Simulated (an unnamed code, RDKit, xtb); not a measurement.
**C3H8O2Si: which of the isomers drawn lies lowest?**

Which of a sample of isomers of C3H8O2Si is the most stable in the gas at 298.15 K, and what are its properties? The sample is small against all isomers, and the most stable one of this formula need not be in it.

Plan: many cheap relaxations first (GFN2-xTB), then density-functional screening, relaxation at PBE0-D3(BJ)/def2-SVP, vibrations (at GFN2-xTB) and a final energy. The numbers are computed, not measured.

**1. Candidates**

Isomers were taken from a list of plausible structures; this is a sample, not all of them. That gives 14 candidates.

| label | SMILES | spin |
| --- | --- | --- |
| c038 | C=C(C)[SiH](O)O | singlet |
| c285 | COC[SiH2]C=O | singlet |
| c333 | C=CO[Si@H](C)O | singlet |
| c337 | [SiH3]O[C@@H]1CCO1 | singlet |
| c595 | C=COC[SiH2]O | singlet |
| c611 | C/C=C\O[SiH2]O | singlet |
| c688 | CCC(=O)O[SiH3] | singlet |
| c690 | O=CCOC[SiH3] | singlet |
| c721 | CCOC(=O)[SiH3] | singlet |
| c738 | COC(=O)C[SiH3] | singlet |
| c754 | CO[SiH2]CC=O | singlet |
| c759 | OC/C=C\O[SiH3] | singlet |
| c779 | C=CO[SiH2]OC | singlet |
| c824 | CCO[SiH2]C=O | singlet |

Candidates are built by distance geometry, with a force field where one applies, in up to four conformers (letters a to d).

**2. Cheap relaxation of all starts**

All 39 starts are relaxed the same way. One of them, c038a (taken from a list of plausible isomers, embedded by distance geometry and MMFF94), in full:

start.xyz reads:

```xyz
14
c038a
C     -2.907926    -0.627118    -0.774769
C     -1.692986    -0.658166    -0.254194
C     -1.411093    -0.039799     1.129073
O      0.571816    -0.324732    -2.055634
O     -0.672334    -2.675667    -2.056964
Si    -0.230884    -1.437742    -1.072094
H     -3.149092    -0.997383    -1.753873
H     -3.760075    -0.152434    -0.256319
H     -2.334679     0.398340     1.517575
H     -1.076096    -0.798512     1.819184
H     -0.627059     0.751900     1.027513
H      0.653242    -1.946507    -0.089158
H      0.145901    -0.191962    -2.904743
H     -1.149861    -3.405121    -1.599368
```

Command:

```console
$ xtb start.xyz --gfn 2 --opt
```

The log of the run (excerpt; [...] marks lines left out):

```text
* xtb version 6.7.1
[...]
          :  # basis functions                  38          :
[...]
          :  # electrons                        36          :
[...]
          :  Hamiltonian                  GFN2-xTB          :
[...]
          :  net charge                          0          :
          :  unpaired electrons                  0          :
[...]
   *** convergence criteria satisfied after 12 iterations ***
[...]
   *** GEOMETRY OPTIMIZATION CONVERGED AFTER 44 ITERATIONS ***
[...]
   *** convergence criteria satisfied after 3 iterations ***
[...]
         ::                     SUMMARY                     ::
         :::::::::::::::::::::::::::::::::::::::::::::::::::::
         :: total energy             -20.424734396716 Eh    ::
         :: gradient norm              0.000378806361 Eh/a0 ::
         :: HOMO-LUMO gap              4.687262112692 eV    ::
         ::.................................................::
         :: SCC energy               -20.664122130254 Eh    ::
         :: -> isotropic ES            0.064800732688 Eh    ::
         :: -> anisotropic ES          0.003862062996 Eh    ::
         :: -> anisotropic XC          0.005085514579 Eh    ::
         :: -> dispersion             -0.008774554304 Eh    ::
         :: repulsion energy           0.239387733538 Eh    ::
         :: add. restraining           0.000000000000 Eh    ::
         :: total charge               0.000000000000 e     ::
         :::::::::::::::::::::::::::::::::::::::::::::::::::::
[...]
        18        2.0000           -0.3828887             -10.4189 (HOMO)
        19                         -0.2106350              -5.7317 (LUMO)
[...]
     #   Z          covCN         q      C6AA      α(0)
     1   6 C        2.859    -0.097    30.441     9.043
     2   6 C        2.834    -0.087    30.160     9.000
     3   6 C        3.771    -0.109    22.625     6.778
     4   8 O        1.576    -0.469    22.282     6.370
     5   8 O        1.576    -0.488    22.683     6.427
     6  14 Si       3.375     0.574   107.325    20.526
     7   1 H        0.926     0.014     2.827     2.629
     8   1 H        0.926     0.026     2.641     2.541
     9   1 H        0.925     0.036     2.509     2.477
    10   1 H        0.925     0.035     2.520     2.483
    11   1 H        0.925     0.045     2.378     2.412
    12   1 H        0.917    -0.087     5.124     3.540
    13   1 H        0.811     0.310     0.691     1.305
    14   1 H        0.810     0.297     0.728     1.340
[...]
     #   Z sym  total        # sym  WBO       # sym  WBO       # sym  WBO
 ---------------------------------------------------------------------------
     1   6 C    3.991 --     2 C    1.956     7 H    0.980     8 H    0.972
     2   6 C    3.971 --     1 C    1.956     3 C    1.046     6 Si   0.851
     3   6 C    3.997 --     2 C    1.046     9 H    0.983    11 H    0.976
                            10 H    0.975
     4   8 O    2.179 --     6 Si   1.178    13 H    0.886
     5   8 O    2.157 --     6 Si   1.143    14 H    0.898
     6  14 Si   4.085 --     4 O    1.178     5 O    1.143    12 H    0.868
                             2 C    0.851
     7   1 H    1.000 --     1 C    0.980
     8   1 H    0.999 --     1 C    0.972
     9   1 H    0.999 --     3 C    0.983
    10   1 H    0.999 --     3 C    0.975
    11   1 H    0.998 --     3 C    0.976
[...]
molecular dipole:
                 x           y           z       tot (Debye)
 q only:        0.195      -0.475      -0.086
   full:       -0.052      -0.495      -0.115       1.298
molecular quadrupole (traceless):
[...]
          | TOTAL ENERGY              -20.424734396716 Eh   |
          | GRADIENT NORM               0.000378806361 Eh/α |
          | HOMO-LUMO GAP               4.687262112692 eV   |
           -------------------------------------------------
[...]
```

**3. Distinct minima at GFN2-xTB**

39 of the 39 relaxations converged; 1 ended on a minimum already found. 38 distinct structures remain, the lowest 22 here:

| label | start | SMILES after | spin | energy (kcal/mol) |
| --- | --- | --- | --- | --- |
| c611b | drawn | C/C=C\O[SiH2]O | singlet | 0.0 |
| c611a | drawn | C/C=C\O[SiH2]O | singlet | 1.7 |
| c688a | drawn | CCC(=O)O[SiH3] | singlet | 5.7 |
| c688b | drawn | CCC(=O)O[SiH3] | singlet | 6.0 |
| c779d | drawn | C=CO[SiH2]OC | singlet | 8.7 |
| c779b | drawn | C=CO[SiH2]OC | singlet | 8.9 |
| c779a | drawn | C=CO[SiH2]OC | singlet | 10.2 |
| c333b | drawn | C=CO[Si@H](C)O | singlet | 10.8 |
| c038a | drawn | C=C(C)[SiH](O)O | singlet | 11.8 |
| c333a | drawn | C=CO[Si@H](C)O | singlet | 12.1 |
| c333d | drawn | C=CO[Si@H](C)O | singlet | 12.3 |
| c038b | drawn | C=C(C)[SiH](O)O | singlet | 12.6 |
| c333c | drawn | C=CO[Si@H](C)O | singlet | 12.7 |
| c337a | drawn | [SiH3]O[C@@H]1CCO1 | singlet | 25.1 |
| c754c | drawn | CO[SiH2]CC=O | singlet | 36.8 |
| c754d | drawn | CO[SiH2]CC=O | singlet | 36.8 |
| c754a | drawn | CO[SiH2]CC=O | singlet | 37.0 |
| c759b | drawn | OC/C=C\O[SiH3] | singlet | 38.0 |
| c754b | drawn | CO[SiH2]CC=O | singlet | 38.0 |
| c759a | drawn | OC/C=C\O[SiH3] | singlet | 38.8 |
| c759c | drawn | OC/C=C\O[SiH3] | singlet | 40.5 |
| c595a | drawn | C=COC[SiH2]O | singlet | 43.8 |

**4. Second filter: single points**

A choice of the minima (the low ones first, few conformers of a pattern, up to a cap) and the lowest that fell apart get a single point at r2SCAN-D4/def2-SVP on the tight-binding geometry, and one at HF/STO-3G for comparison. The lowest singlets are also tried as triplets at the same geometry (label ending in t). Within 30 kcal/mol but not screened, among others: c779a, c333d, c333c. The first, c611b:

input.yaml reads:

```yaml
crystal:
  periodic: [false, false, false]
  atoms:
    - {symbol: C, position_ang: [-2.894112, -1.975864, 0.011093]}
    - {symbol: C, position_ang: [-2.952945, -1.560606, -1.422364]}
    - {symbol: C, position_ang: [-2.296255, -0.529975, -1.936428]}
    - {symbol: O, position_ang: [-1.490061, 0.266663, -1.201354]}
    - {symbol: O, position_ang: [0.120892, 2.029326, -0.272895]}
    - {symbol: Si, position_ang: [-0.611960, 1.569832, -1.639347]}
    - {symbol: H, position_ang: [-2.529500, -2.999462, 0.093795]}
    - {symbol: H, position_ang: [-3.888008, -1.939959, 0.456754]}
    - {symbol: H, position_ang: [-2.232394, -1.318098, 0.567365]}
    - {symbol: H, position_ang: [-3.577714, -2.148851, -2.076586]}
    - {symbol: H, position_ang: [-2.377148, -0.275318, -2.986159]}
    - {symbol: H, position_ang: [0.415885, 1.207580, -2.609631]}
    - {symbol: H, position_ang: [-1.489858, 2.638130, -2.111154]}
    - {symbol: H, position_ang: [-0.097057, 1.605417, 0.553514]}
basis:
  gaussian:
    orbitals: def2-SVP
hamiltonian:
  xc: {name: r2SCAN}
  dispersion: d4
scf:
  lower_state_search: "off"
```

Command:

```console
$ dft run input.yaml --threads 2 --pin off --max-ram 4350MiB --events-out events.jsonl --progress --plain --runs-dir runs
```

The log of the run (excerpt; [...] marks lines left out):

```text
Warning: RAYON_NUM_THREADS=2 ignored (pool sized by the plan → 2); use --threads N
Functional definition: r2SCAN
  name "r2SCAN"
[...]
1420 factors; their error is unknown
[...]
mean field -15201.58894435 eV, -558.6480896977 hartree, gradient 6.6e-6 eV, S^2 0.000000; 0 other end points of the search recorded, 0 dependent functions left out
reference -15201.58895617 eV, -558.6480901321 hartree; 28, 28 occupied and 100, 100 virtual orbitals, 1420 factors
Total energy: -15201.66247500 eV, -558.6507918994 hartree
Checks for a lower state left out: stability, starts, cluster_reference, orbital_swaps, neighbouring_geometries, increment
```

It took 1.8 s on 2 threads of Intel Xeon at 2.70GHz, shared host.

Relative energies in kcal/mol, each column from its lowest structure that stays in one piece:

| label | SMILES | spin | GFN2-xTB | HF/STO-3G | r2SCAN-D4/def2-SVP |
| --- | --- | --- | --- | --- | --- |
| c038b | C=C(C)[SiH](O)O | singlet | 12.6 | 20.9 | 0.0 |
| c038a | C=C(C)[SiH](O)O | singlet | 11.8 | 22.3 | 2.1 |
| c333a | C=CO[Si@H](C)O | singlet | 12.1 | 12.6 | 4.3 |
| c333b | C=CO[Si@H](C)O | singlet | 10.8 | 13.3 | 5.1 |
| c688a | CCC(=O)O[SiH3] | singlet | 5.7 | 0.0 | 13.2 |
| c611a | C/C=C\O[SiH2]O | singlet | 1.7 | 23.2 | 13.9 |
| c688b | CCC(=O)O[SiH3] | singlet | 6.0 | 0.5 | 14.9 |
| c611b | C/C=C\O[SiH2]O | singlet | 0.0 | 23.1 | 15.2 |
| c779d | C=CO[SiH2]OC | singlet | 8.7 | 26.1 | 28.0 |
| c779b | C=CO[SiH2]OC | singlet | 8.9 | 27.6 | 29.3 |
| c337a | [SiH3]O[C@@H]1CCO1 | singlet | 25.1 | 11.6 | 54.5 |
| c038bt | C=C(C)[SiH](O)O | triplet | – | – | 93.8 |
| c333at | C=CO[Si@H](C)O | triplet | – | – | 100.8 |

Measured from c038b, GFN2-xTB misplaces c337a by 42 kcal/mol against r2SCAN-D4/def2-SVP, so minima dropped on its energies alone could hide the lowest isomer.

**5. Relaxing the best candidates**

4 candidates are relaxed at PBE0-D3(BJ)/def2-SVP (chosen among the lowest in one piece, one conformer a pattern). The first, c038b:

input.yaml reads:

```yaml
crystal:
  periodic: [false, false, false]
  atoms:
    - {symbol: C, position_ang: [-2.970372, -0.961033, -2.287557]}
    - {symbol: C, position_ang: [-2.256811, -0.732091, -1.192688]}
    - {symbol: C, position_ang: [-2.609448, -1.381034, 0.109854]}
    - {symbol: O, position_ang: [-0.706603, 1.422837, -2.469657]}
    - {symbol: O, position_ang: [-0.826510, 1.155439, 0.228092]}
    - {symbol: Si, position_ang: [-0.738330, 0.387058, -1.209849]}
    - {symbol: H, position_ang: [-2.719546, -0.513506, -3.235424]}
    - {symbol: H, position_ang: [-3.834054, -1.610172, -2.287612]}
    - {symbol: H, position_ang: [-3.537221, -1.945755, 0.037362]}
    - {symbol: H, position_ang: [-1.808312, -2.053918, 0.412533]}
    - {symbol: H, position_ang: [-2.706609, -0.623499, 0.884433]}
    - {symbol: H, position_ang: [0.538848, -0.290877, -1.387231]}
    - {symbol: H, position_ang: [-1.490602, 1.893455, -2.739622]}
    - {symbol: H, position_ang: [-0.192230, 1.829332, 0.456781]}
basis:
  gaussian:
    orbitals: def2-SVP
hamiltonian:
  xc: {name: PBE0}
  dispersion: d3bj
scf:
  lower_state_search: "off"
relax:
  f_tol: 0.006
```

Command:

```console
$ dft run input.yaml --threads 2 --pin off --max-ram 4350MiB --events-out events.jsonl --progress --plain --runs-dir runs
```

The log of the run (excerpt; [...] marks lines left out):

```text
Warning: RAYON_NUM_THREADS=2 ignored (pool sized by the plan → 2); use --threads N
[...]
Functional definition: PBE0
  name "PBE0"
[...]
1386 factors; integrals over basis functions are off by at most 4.0e-4 eV
[...]
mean field -15195.41687463 eV, -558.4212703191 hartree, gradient 2.4e-6 eV, S^2 0.000000; 0 other end points of the search recorded, 0 dependent functions left out
[...]
reference -15195.41690250 eV, -558.4212713433 hartree; 28, 28 occupied and 100, 100 virtual orbitals, 1386 factors
relax step   1: F+E_penalty+E_count = -15195.69551058 eV  Δ(F+E_penalty+E_count) = +0.000e0 eV  max|allowed force component| = 9.076e-1 eV/Å  Δτ_max = 0.0000 Å  (16 SCF iters, accepted)
[...]
relax step   3: F+E_penalty+E_count = -15195.79963633 eV  Δ(F+E_penalty+E_count) = -1.658e-2 eV  max|allowed force component| = 2.682e-1 eV/Å  Δτ_max = 0.0602 Å  (21 SCF iters, accepted)
[...]
Atom 5 at    -0.755513     0.387626    -1.215919 Å, force     0.000091    -0.000292     0.001983 eV/Å
Atom 6 at    -2.657079    -0.412563    -3.233282 Å, force     0.000282    -0.000046     0.001192 eV/Å
Atom 7 at    -3.831480    -1.554609    -2.341618 Å, force     0.003539     0.001459     0.001460 eV/Å
Atom 8 at    -3.517460    -2.024319     0.023499 Å, force     0.001299     0.000967     0.000294 eV/Å
Atom 9 at    -1.792660    -2.055631     0.476860 Å, force    -0.001255     0.000130    -0.000028 eV/Å
Atom 10 at    -2.775460    -0.659062     0.915346 Å, force     0.001034    -0.000933    -0.001451 eV/Å
Atom 11 at     0.548553    -0.326328    -1.299096 Å, force    -0.000575     0.001229    -0.000890 eV/Å
Atom 12 at    -1.575542     1.858952    -2.708343 Å, force    -0.002650    -0.000682     0.003300 eV/Å
Atom 13 at    -0.082307     1.801903     0.419713 Å, force    -0.001053    -0.000679    -0.000016 eV/Å
Dipole moment:    -0.088569     0.129259     0.095832 e Å
Checks for a lower state left out: stability, starts, cluster_reference, orbital_swaps, neighbouring_geometries, increment
```

Wall time 37 s (2 threads of Intel Xeon at 2.70GHz, shared host).

Energy change by step (eV): 0.0000, -0.0875, -0.1041, -0.1105, -0.1112, -0.1181, -0.1209, -0.1211, -0.1212, -0.1212.

After the run. Bond lengths: C1–C2 1.341 Å, C2–C3 1.500 Å, C2–Si6 1.868 Å, O4–Si6 1.664 Å, O5–Si6 1.666 Å, C1–H7 1.095 Å, C1–H8 1.097 Å, C3–H9 1.101 Å, C3–H10 1.103 Å, C3–H11 1.102 Å, Si6–H12 1.489 Å, O4–H13 0.963 Å, O5–H14 0.962 Å. Some angles: C1–C2–C3 122.8°, C1–C2–Si6 118.2°, C3–C2–Si6 119.0°, C2–Si6–O4 111.2°, C2–Si6–O5 104.5°, O4–Si6–O5 113.0°, C2–C1–H7 121.6°, C2–C1–H8 121.9°, C2–C3–H9 111.9°, C2–C3–H10 111.0°.

**6. The relaxed candidates**

| label | spin | r2SCAN-D4/def2-SVP (kcal/mol) | PBE0-D3(BJ)/def2-SVP, relaxed (kcal/mol) | time |
| --- | --- | --- | --- | --- |
| c038b | singlet | 0.0 | 0.0 | 37 s |
| c333a | singlet | 4.3 | 4.5 | 60 s |
| c688a | singlet | 13.2 | 12.7 | 37 s |
| c611a | singlet | 13.9 | 13.0 | 68 s |

c038b: Bond lengths: C1–C2 1.341 Å, C2–C3 1.500 Å, C2–Si6 1.868 Å, O4–Si6 1.664 Å, O5–Si6 1.666 Å, C1–H7 1.095 Å, C1–H8 1.097 Å, C3–H9 1.101 Å, C3–H10 1.103 Å, C3–H11 1.102 Å, Si6–H12 1.489 Å, O4–H13 0.963 Å, O5–H14 0.962 Å. Some angles: C1–C2–C3 122.8°, C1–C2–Si6 118.2°, C3–C2–Si6 119.0°, C2–Si6–O4 111.2°, C2–Si6–O5 104.5°, O4–Si6–O5 113.0°, C2–C1–H7 121.6°, C2–C1–H8 121.9°, C2–C3–H9 111.9°, C2–C3–H10 111.0°.

c333a: Bond lengths: C1–C2 1.333 Å, C2–O4 1.351 Å, C3–Si6 1.856 Å, O4–Si6 1.680 Å, O5–Si6 1.659 Å, C1–H7 1.090 Å, C1–H8 1.092 Å, C2–H9 1.100 Å, Si6–H10 1.486 Å, C3–H11 1.101 Å, C3–H12 1.101 Å, C3–H13 1.100 Å, O5–H14 0.962 Å. Some angles: C1–C2–O4 123.1°, C2–O4–Si6 125.9°, C3–Si6–O4 104.8°, C3–Si6–O5 113.4°, O4–Si6–O5 111.0°, C1–C2–H9 121.1°, O4–C2–H9 115.8°, C2–C1–H7 119.8°, C2–C1–H8 121.0°, C3–Si6–H10 114.4°.

c688a: Bond lengths: C1–C2 1.515 Å, C2–C3 1.502 Å, C3–O4 1.207 Å, C3–O5 1.339 Å, O5–Si6 1.718 Å, C1–H7 1.099 Å, C1–H8 1.099 Å, C1–H9 1.099 Å, C2–H10 1.103 Å, C2–H11 1.103 Å, Si6–H12 1.486 Å, Si6–H13 1.487 Å, Si6–H14 1.486 Å. Some angles: C1–C2–C3 113.4°, C2–C3–O4 125.4°, C2–C3–O5 113.1°, O4–C3–O5 121.5°, C3–O5–Si6 116.4°, C1–C2–H10 112.2°, C1–C2–H11 112.2°, C3–C2–H10 106.9°, C3–C2–H11 106.9°, C2–C1–H7 111.0°.

c611a: Bond lengths: C1–C2 1.491 Å, C2–C3 1.336 Å, C3–O4 1.358 Å, O4–Si6 1.671 Å, O5–Si6 1.655 Å, C1–H7 1.103 Å, C1–H8 1.103 Å, C1–H9 1.099 Å, C2–H10 1.094 Å, C3–H11 1.098 Å, Si6–H12 1.485 Å, Si6–H13 1.485 Å, O5–H14 0.962 Å. Some angles: C1–C2–C3 125.0°, C2–C3–O4 122.8°, C3–O4–Si6 125.9°, O4–Si6–O5 112.6°, C1–C2–H10 118.7°, C3–C2–H10 116.3°, C2–C1–H7 111.3°, C2–C1–H8 111.4°, C2–C1–H9 111.0°, C2–C3–H11 121.2°.

**7. Harmonic analysis of the finalists**

The lowest few in one piece go on as finalists (c611a drops out). In this search the thermal terms come from GFN2-xTB at its own nearest minimum. The first, c038b:

start.xyz reads:

```xyz
14
c038b
C     -2.946016    -0.907529    -2.300311
C     -2.246618    -0.735863    -1.168978
C     -2.611544    -1.406496     0.122730
O     -0.769266     1.351041    -2.572548
O     -0.845408     1.259114     0.201361
Si    -0.755513     0.387626    -1.215919
H     -2.657079    -0.412563    -3.233282
H     -3.831480    -1.554609    -2.341618
H     -3.517460    -2.024319     0.023499
H     -1.792660    -2.055631     0.476860
H     -2.775460    -0.659062     0.915346
H      0.548553    -0.326328    -1.299096
H     -1.575542     1.858952    -2.708343
H     -0.082307     1.801903     0.419713
```

Command:

```console
$ xtb start.xyz --gfn 2 --ohess tight
```

The log of the run (excerpt; [...] marks lines left out):

```text
* xtb version 6.7.1
[...]
          :  # basis functions                  38          :
[...]
          :  # electrons                        36          :
[...]
          :  Hamiltonian                  GFN2-xTB          :
[...]
          :  net charge                          0          :
          :  unpaired electrons                  0          :
[...]
   *** convergence criteria satisfied after 12 iterations ***
[...]
   *** GEOMETRY OPTIMIZATION CONVERGED AFTER 14 ITERATIONS ***
[...]
   *** convergence criteria satisfied after 3 iterations ***
[...]
         ::                     SUMMARY                     ::
         :::::::::::::::::::::::::::::::::::::::::::::::::::::
         :: total energy             -20.423512467768 Eh    ::
         :: gradient norm              0.000384946193 Eh/a0 ::
         :: HOMO-LUMO gap              4.691299164839 eV    ::
         ::.................................................::
         :: SCC energy               -20.662433984866 Eh    ::
         :: -> isotropic ES            0.066283806364 Eh    ::
         :: -> anisotropic ES          0.004206795817 Eh    ::
         :: -> anisotropic XC          0.005831276775 Eh    ::
         :: -> dispersion             -0.008754860416 Eh    ::
         :: repulsion energy           0.238921517098 Eh    ::
         :: add. restraining           0.000000000000 Eh    ::
         :: total charge               0.000000000000 e     ::
         :::::::::::::::::::::::::::::::::::::::::::::::::::::
[...]
        18        2.0000           -0.3848171             -10.4714 (HOMO)
        19                         -0.2124150              -5.7801 (LUMO)
[...]
molecular dipole:
                 x           y           z       tot (Debye)
 q only:        0.149       0.367       0.143
   full:       -0.104       0.445       0.147       1.221
molecular quadrupole (traceless):
[...]
          | TOTAL ENERGY              -20.423512467770 Eh   |
          | TOTAL ENTHALPY            -20.308804435619 Eh   |
          | TOTAL FREE ENERGY         -20.351755739548 Eh   |
          | GRADIENT NORM               0.000384987464 Eh/α |
[...]
```

**8. Zero-point energy and free-energy terms**

As xtb prints them, at 298.15 K, with its own treatment of low modes:

| label | SMILES | spin | lowest mode (cm⁻¹) | zero-point (kcal/mol) | G − E (kcal/mol) |
| --- | --- | --- | --- | --- | --- |
| c038b | C=C(C)[SiH](O)O | singlet | 40 | 65.7 | 45.0 |
| c333a | C=CO[Si@H](C)O | singlet | 31 | 65.5 | 44.0 |
| c688a | CCC(=O)O[SiH3] | singlet | 35 | 64.3 | 43.4 |

(Continued in part 2 of 2.)
